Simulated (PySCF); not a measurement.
**BCl2H2N (SMILES NB(Cl)Cl): a chain of runs**

Wanted: an energy scan (BHLYP-D3(BJ)/pc-1), then the energy along one coordinate (CCSD(T)/MINAO) of BCl2H2N. 

The results are computed with PySCF 2.14.0.

### 1 The structure to begin with

BCl2H2N has 6 atoms, charge 0, and is taken as a singlet. As SMILES, `NB(Cl)Cl`. Geometry: relaxed at PBE0-D4/def2-TZVP.

Bond lengths: N1–B2 1.384 Å, B2–Cl3 1.761 Å, B2–Cl4 1.761 Å, N1–H5 1.005 Å, N1–H6 1.005 Å. Angles: N1–B2–Cl3 120.3°, N1–B2–Cl4 120.3°, Cl3–B2–Cl4 119.5°, B2–N1–H5 122.3°, B2–N1–H6 122.3°, H5–N1–H6 115.3°.

### 2 The energy along one coordinate at BHLYP-D3(BJ)/pc-1 (sfX2C, max memory mb 1860) (run 1)

File start.xyz:

```xyz
6
BCl2H2N
N      0.479500     0.537500     0.353200
B     -0.329000    -0.400500    -0.264400
Cl    -2.038200    -0.065500    -0.525000
Cl     0.342900    -1.939100    -0.796300
H      1.458300     0.378700     0.517300
H      0.128700     1.425000     0.668800
```

File job.py:

```python
# NB(Cl)Cl
import numpy
from pyscf import gto, dft
from scipy.spatial.transform import Rotation

system = gto.Mole()
system.atom = 'start.xyz'
system.verbose = 3
system.max_memory = 1860
system.basis = 'pc-1'
system.build()

x0 = system.atom_coords(unit='angstrom')
axis = x0[0] - x0[1]
r0 = -179.998  # dihedral 3-2-1-5 of the start, degrees
axis /= numpy.linalg.norm(axis)

scan, good = [], []
for r in [0, 20, 40, 60, 80, 100, 120, 140, 160, 180, 200, 220, 240, 260, 280, 300, 320, 340]:
    xyz = x0.copy()
    xyz[[0, 4, 5]] = Rotation.from_rotvec(axis * numpy.radians(r - r0)).apply(x0[[0, 4, 5]] - x0[0]) + x0[0]
    system.set_geom_(xyz, unit='angstrom')
    mf = dft.RKS(system)
    mf.xc = 'bhandhlyp'
    mf = mf.sfx2c1e()
    mf.disp = 'd3bj'
    mf.kernel()
    e_final = mf.e_tot
    scan.append((r, e_final))
    good.append(mf.converged)
    print('dihedral = %.1f deg   E = %.8f Eh   converged: %s' % (r, e_final, good[-1]))

e0 = min(e for r, e in scan)
print('angle   E - Emin (kcal/mol)')
for r, e in scan:
    print('%6.3f %10.3f' % (r, (e - e0) * 627.5095))
```

Command:

```sh
$ OMP_NUM_THREADS=1 python job.py
```

Output:

```text
converged SCF energy = -1003.83918465907
dihedral = 0.0 deg   E = -1003.83918466 Eh   converged: True
converged SCF energy = -1003.83522087264
dihedral = 20.0 deg   E = -1003.83522087 Eh   converged: True
converged SCF energy = -1003.82448872685
dihedral = 40.0 deg   E = -1003.82448873 Eh   converged: True
converged SCF energy = -1003.81067363952
dihedral = 60.0 deg   E = -1003.81067364 Eh   converged: True
converged SCF energy = -1003.80027707978
dihedral = 80.0 deg   E = -1003.80027708 Eh   converged: True
converged SCF energy = -1003.80027696119
dihedral = 100.0 deg   E = -1003.80027696 Eh   converged: True
converged SCF energy = -1003.81067001025
dihedral = 120.0 deg   E = -1003.81067001 Eh   converged: True
converged SCF energy = -1003.82448528636
dihedral = 140.0 deg   E = -1003.82448529 Eh   converged: True
converged SCF energy = -1003.83521850195
dihedral = 160.0 deg   E = -1003.83521850 Eh   converged: True
converged SCF energy = -1003.83918465882
dihedral = 180.0 deg   E = -1003.83918466 Eh   converged: True
converged SCF energy = -1003.83522087336
dihedral = 200.0 deg   E = -1003.83522087 Eh   converged: True
converged SCF energy = -1003.82448872637
dihedral = 220.0 deg   E = -1003.82448873 Eh   converged: True
converged SCF energy = -1003.8106736395
dihedral = 240.0 deg   E = -1003.81067364 Eh   converged: True
converged SCF energy = -1003.80027707976
dihedral = 260.0 deg   E = -1003.80027708 Eh   converged: True
converged SCF energy = -1003.800276961
dihedral = 280.0 deg   E = -1003.80027696 Eh   converged: True
converged SCF energy = -1003.81067001026
dihedral = 300.0 deg   E = -1003.81067001 Eh   converged: True
converged SCF energy = -1003.82448528635
dihedral = 320.0 deg   E = -1003.82448529 Eh   converged: True
converged SCF energy = -1003.83521850183
dihedral = 340.0 deg   E = -1003.83521850 Eh   converged: True
angle   E - Emin (kcal/mol)
 0.000      0.000
20.000      2.487
40.000      9.222
60.000     17.891
80.000     24.415
100.000     24.415
120.000     17.893
140.000      9.224
160.000      2.489
180.000      0.000
200.000      2.487
220.000      9.222
240.000     17.891
260.000     24.415
280.000     24.415
300.000     17.893
320.000      9.224
340.000      2.489
```

It took 2.1 min on 1 thread of Intel Xeon at 2.70GHz, shared host; peak memory 0.37 GiB.

The scan, from its lowest point:

| Cl3–B2–N1–H5 (°) | energy (kJ/mol) |
| --- | --- |
| 0.000 | 0.0 |
| 20.000 | 10.4 |
| 40.000 | 38.6 |
| 60.000 | 74.9 |
| 80.000 | 102.2 |
| 100.000 | 102.2 |
| 120.000 | 74.9 |
| 140.000 | 38.6 |
| 160.000 | 10.4 |
| 180.000 | 0.0 |
| 200.000 | 10.4 |
| 220.000 | 38.6 |
| 240.000 | 74.9 |
| 260.000 | 102.2 |
| 280.000 | 102.2 |
| 300.000 | 74.9 |
| 320.000 | 38.6 |
| 340.000 | 10.4 |

### 3 An energy scan at CCSD(T)/MINAO (max memory mb 1860) (run 2)

File job.py:

```python
# NB(Cl)Cl
import numpy
from pyscf import gto, cc
from scipy.spatial.transform import Rotation

mol = gto.M(
    atom='''
N    0.479500   0.537500   0.353200
B   -0.329000  -0.400500  -0.264400
Cl  -2.038200  -0.065500  -0.525000
Cl   0.342900  -1.939100  -0.796300
H    1.458300   0.378700   0.517300
H    0.128700   1.425000   0.668800
''',
    verbose=3,
    max_memory=1860,
    basis='minao',
)

x0 = mol.atom_coords(unit='angstrom')
axis = x0[0] - x0[1]
r0 = -179.998  # dihedral 3-2-1-5 of the start, degrees
axis /= numpy.linalg.norm(axis)

scan, good = [], []
for r in [0, 20, 40, 60, 80, 100, 120, 140, 160, 180]:
    xyz = x0.copy()
    xyz[[0, 4, 5]] = Rotation.from_rotvec(axis * numpy.radians(r - r0)).apply(x0[[0, 4, 5]] - x0[0]) + x0[0]
    mol.set_geom_(xyz, unit='angstrom')
    hf = mol.RHF()
    hf.kernel()
    mycc = cc.CCSD(hf, frozen=12)
    mycc.kernel()
    e_t = mycc.ccsd_t()
    energy = mycc.e_tot + e_t
    scan.append((r, energy))
    good.append(hf.converged and mycc.converged)
    print('dihedral = %.1f deg   E = %.8f Eh   converged: %s' % (r, energy, good[-1]))

e0 = min(e for r, e in scan)
print('angle   E - Emin (kcal/mol)')
for r, e in scan:
    print('%6.3f %10.3f' % (r, (e - e0) * 627.5095))
```

Command:

```sh
$ OMP_NUM_THREADS=1 python job.py
```

Output:

```text
converged SCF energy = -999.202720168597
E(CCSD) = -999.3243897676733  E_corr = -0.1216695990763141
CCSD(T) correction = -0.00314245131190759
dihedral = 0.0 deg   E = -999.32753222 Eh   converged: True
converged SCF energy = -999.198252125807
E(CCSD) = -999.3195621241548  E_corr = -0.1213099983475452
CCSD(T) correction = -0.00317096462213168
dihedral = 20.0 deg   E = -999.32273309 Eh   converged: True
converged SCF energy = -999.186165023493
E(CCSD) = -999.3062426516464  E_corr = -0.120077628153762
CCSD(T) correction = -0.00323687983497489
dihedral = 40.0 deg   E = -999.30947953 Eh   converged: True
converged SCF energy = -999.170668800189
E(CCSD) = -999.2883852926634  E_corr = -0.1177164924744265
CCSD(T) correction = -0.00329618613536931
dihedral = 60.0 deg   E = -999.29168148 Eh   converged: True
converged SCF energy = -999.159109246303
E(CCSD) = -999.274127305928  E_corr = -0.1150180596252632
CCSD(T) correction = -0.00335722591545027
dihedral = 80.0 deg   E = -999.27748453 Eh   converged: True
converged SCF energy = -999.159107260509
E(CCSD) = -999.2741247535223  E_corr = -0.1150174930134314
CCSD(T) correction = -0.00335724454671209
dihedral = 100.0 deg   E = -999.27748200 Eh   converged: True
converged SCF energy = -999.170664352536
E(CCSD) = -999.288379995369  E_corr = -0.1177156428329899
CCSD(T) correction = -0.00329620147437224
dihedral = 120.0 deg   E = -999.29167620 Eh   converged: True
converged SCF energy = -999.186160640103
E(CCSD) = -999.3062377405522  E_corr = -0.1200771004491604
CCSD(T) correction = -0.00323690034553113
dihedral = 140.0 deg   E = -999.30947464 Eh   converged: True
converged SCF energy = -999.198249535405
E(CCSD) = -999.3195593119442  E_corr = -0.1213097765388656
CCSD(T) correction = -0.00317098058636033
dihedral = 160.0 deg   E = -999.32273029 Eh   converged: True
converged SCF energy = -999.202720168621
E(CCSD) = -999.3243897677004  E_corr = -0.1216695990794118
CCSD(T) correction = -0.00314245131165184
dihedral = 180.0 deg   E = -999.32753222 Eh   converged: True
angle   E - Emin (kcal/mol)
 0.000      0.000
20.000      3.011
40.000     11.328
60.000     22.497
80.000     31.405
100.000     31.407
120.000     22.500
140.000     11.331
160.000      3.013
180.000      0.000
```

Run time: 13 s. Hardware: 1 thread of Intel Xeon at 2.70GHz, shared host; peak memory 0.12 GiB.

The scan, from its lowest point:

| Cl3–B2–N1–H5 (°) | energy (kJ/mol) |
| --- | --- |
| 0.000 | 0.0 |
| 20.000 | 12.6 |
| 40.000 | 47.4 |
| 60.000 | 94.1 |
| 80.000 | 131.4 |
| 100.000 | 131.4 |
| 120.000 | 94.1 |
| 140.000 | 47.4 |
| 160.000 | 12.6 |
| 180.000 | 0.0 |
